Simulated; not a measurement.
# Be started in the widest void in diamond Si, 65 atoms, charge +2, part 2 of 2

PAW. Earlier steps stand in the parts before.

## 5. Single point with HSE06

The input, in.yaml:

```yaml
crystal:
  lattice:
    - [10.865579, 0.000000, 0.000000]
    - [0.000000, 10.865579, 0.000000]
    - [0.000000, 0.000000, 10.865579]
  atoms:
    - { symbol: Si, position: [0.999161, 0.999207, 0.999057] }
    - { symbol: Si, position: [0.997633, 0.997684, 0.497266] }
    - { symbol: Si, position: [0.997638, 0.497442, 0.997510] }
    - { symbol: Si, position: [0.000271, 0.504555, 0.504405] }
    - { symbol: Si, position: [0.497396, 0.997691, 0.997510] }
    - { symbol: Si, position: [0.504501, 0.000333, 0.504402] }
    - { symbol: Si, position: [0.504489, 0.504542, 0.000176] }
    - { symbol: Si, position: [0.500743, 0.500790, 0.500601] }
    - { symbol: Si, position: [0.124338, 0.124369, 0.124187] }
    - { symbol: Si, position: [0.120563, 0.120563, 0.624668] }
    - { symbol: Si, position: [0.120578, 0.624742, 0.120488] }
    - { symbol: Si, position: [0.127678, 0.627467, 0.627299] }
    - { symbol: Si, position: [0.624749, 0.120579, 0.120488] }
    - { symbol: Si, position: [0.627435, 0.127715, 0.627298] }
    - { symbol: Si, position: [0.627428, 0.627461, 0.127538] }
    - { symbol: Si, position: [0.625894, 0.625898, 0.625796] }
    - { symbol: Si, position: [0.248014, 0.248057, 0.998194] }
    - { symbol: Si, position: [0.249293, 0.249327, 0.505745] }
    - { symbol: Si, position: [0.249389, 0.749411, 0.999540] }
    - { symbol: Si, position: [0.250408, 0.751231, 0.500056] }
    - { symbol: Si, position: [0.749387, 0.249415, 0.999537] }
    - { symbol: Si, position: [0.751187, 0.250451, 0.500051] }
    - { symbol: Si, position: [0.750329, 0.750371, 0.999502] }
    - { symbol: Si, position: [0.750006, 0.750037, 0.500244] }
    - { symbol: Si, position: [0.375766, 0.375786, 0.119127] }
    - { symbol: Si, position: [0.377062, 0.377120, 0.626603] }
    - { symbol: Si, position: [0.374657, 0.873920, 0.124734] }
    - { symbol: Si, position: [0.375648, 0.875690, 0.625324] }
    - { symbol: Si, position: [0.873864, 0.374711, 0.124736] }
    - { symbol: Si, position: [0.875646, 0.375686, 0.625326] }
    - { symbol: Si, position: [0.875047, 0.875081, 0.124620] }
    - { symbol: Si, position: [0.874731, 0.874786, 0.625311] }
    - { symbol: Si, position: [0.247998, 0.998361, 0.247875] }
    - { symbol: Si, position: [0.249413, 0.999644, 0.749325] }
    - { symbol: Si, position: [0.249366, 0.505814, 0.249203] }
    - { symbol: Si, position: [0.250405, 0.500236, 0.751073] }
    - { symbol: Si, position: [0.749410, 0.999649, 0.249314] }
    - { symbol: Si, position: [0.750332, 0.999674, 0.750213] }
    - { symbol: Si, position: [0.751191, 0.500233, 0.250288] }
    - { symbol: Si, position: [0.750022, 0.500356, 0.749932] }
    - { symbol: Si, position: [0.375793, 0.119254, 0.375614] }
    - { symbol: Si, position: [0.374672, 0.124933, 0.873743] }
    - { symbol: Si, position: [0.377073, 0.626795, 0.376922] }
    - { symbol: Si, position: [0.375660, 0.625487, 0.875541] }
    - { symbol: Si, position: [0.873887, 0.124929, 0.374529] }
    - { symbol: Si, position: [0.875047, 0.124777, 0.874939] }
    - { symbol: Si, position: [0.875651, 0.625488, 0.375540] }
    - { symbol: Si, position: [0.874750, 0.625497, 0.874606] }
    - { symbol: Si, position: [0.998327, 0.248051, 0.247852] }
    - { symbol: Si, position: [0.999632, 0.249439, 0.749285] }
    - { symbol: Si, position: [0.999637, 0.749430, 0.249279] }
    - { symbol: Si, position: [0.999638, 0.750384, 0.750192] }
    - { symbol: Si, position: [0.505792, 0.249396, 0.249148] }
    - { symbol: Si, position: [0.500199, 0.250459, 0.751050] }
    - { symbol: Si, position: [0.500199, 0.751247, 0.250264] }
    - { symbol: Si, position: [0.500341, 0.750053, 0.749894] }
    - { symbol: Si, position: [0.119192, 0.375808, 0.375658] }
    - { symbol: Si, position: [0.124870, 0.374700, 0.873750] }
    - { symbol: Si, position: [0.124867, 0.873915, 0.374537] }
    - { symbol: Si, position: [0.124727, 0.875067, 0.874963] }
    - { symbol: Si, position: [0.626725, 0.377097, 0.376923] }
    - { symbol: Si, position: [0.625432, 0.375684, 0.875565] }
    - { symbol: Si, position: [0.625435, 0.875682, 0.375562] }
    - { symbol: Si, position: [0.625436, 0.874782, 0.874614] }
    - { symbol: Be, position: [0.312196, 0.312263, 0.312416] }
  symmetry: { detect: false }
kpoints:
  mp_grid: { grid: [1, 1, 1], shift: [0.25, 0.25, 0.25] }
hamiltonian:
  xc: hse06
total_charge: 2
scf:
  occupations: { method: fermi_dirac, width: 0.01 }
output:
  forces: true
  eigenvalues: true
  populations: true
  charged_corrections: { epsilon: 11.7 }
  eigenstates: { kpoints: [[0.25, 0.25, 0.25]], e_range: [-6.0, 6.0], localisation: true }
```

Started as:

```
$ dft run in.yaml --threads 8 --pin off --max-ram 118750MiB --runs-dir r --events-out ev --progress --plain --backend cuda --devices 0, --max-vram 170GiB
```

The log of this run was not kept. Its report gave:

```tsv
item	value
plane waves	25173
k points	1
bands	193
electrons	256
SCF iterations	20
outer exchange loops	2
free energy (eV)	-40826.4424
E at zero smearing (eV)	-40826.4424
Fermi energy (eV)	6.323
largest force (eV/Å)	0.041 on atom 18
monopole term (eV)	0.643
```

It took 10 s on 1 × NVIDIA GB200 with 8 threads of Arm Neoverse-V2, shared host; peak host memory 3.4 GiB.

Spacing of the frontier levels at the single k point (¼, ¼, ¼): 1.41 eV (5.614 to 7.026 eV). This point lies off Γ, so the spacing can exceed the gap by much.

The states next to the gap (eigenstates.tsv), from the top filled level:

```tsv
level (eV)	spin	filling	atoms sharing it	main element	its share	largest atom
-0.57	both	2.00	53.6	Si	0.99	–
-0.50	both	2.00	55.0	Si	1.00	–
0.00	both	2.00	63.9	Si	1.00	–
0.00	both	2.00	63.9	Si	1.00	–
1.41	both	0.00	31.7	Si	0.88	Be65 (0.12)
1.69	both	0.00	9.6	Si	0.70	Be65 (0.30)
1.81	both	0.00	62.1	Si	0.99	–
1.81	both	0.00	62.1	Si	0.99	–
```

## 6. Outcome

What follows sums up all 2 parts.

```
                   level         time  top filled to lowest empty (eV)
      PBEsol, relaxation  2.5 s (GPU)                             0.64
                   HSE06   11 s (GPU)                             1.28
HSE06, at the band's top   10 s (GPU)                             1.41
```

```
                   quantity                             value
                 relaxation  4 recorded steps, 0.62 eV gained
              largest shift    0.09 Å (Si33 and others alike)
barrier forwards, backwards                     0.11, 0.11 eV
                       jump                      Be by 2.32 Å
            band iterations                                 3
    top less start by HSE06                           0.07 eV
```

The relaxation lowers the energy by 0.62 eV; the largest shift is 0.09 Å (Si33 and others alike). Part of this undoes the random shake of the start. The PBEsol barrier is 0.11 eV forwards and 0.11 eV back, about 4 times kT at 300 K, without charge corrections. The cell's size and k points aren't converged for it. The program's check left the order of the top open. On the same two geometries HSE06 gives 0.07 eV. At the same k points, PBEsol gives a spacing 0.64 eV smaller than the 1.28 eV of HSE06. In a defect cell this spacing can involve defect levels, so it need not be the gap.
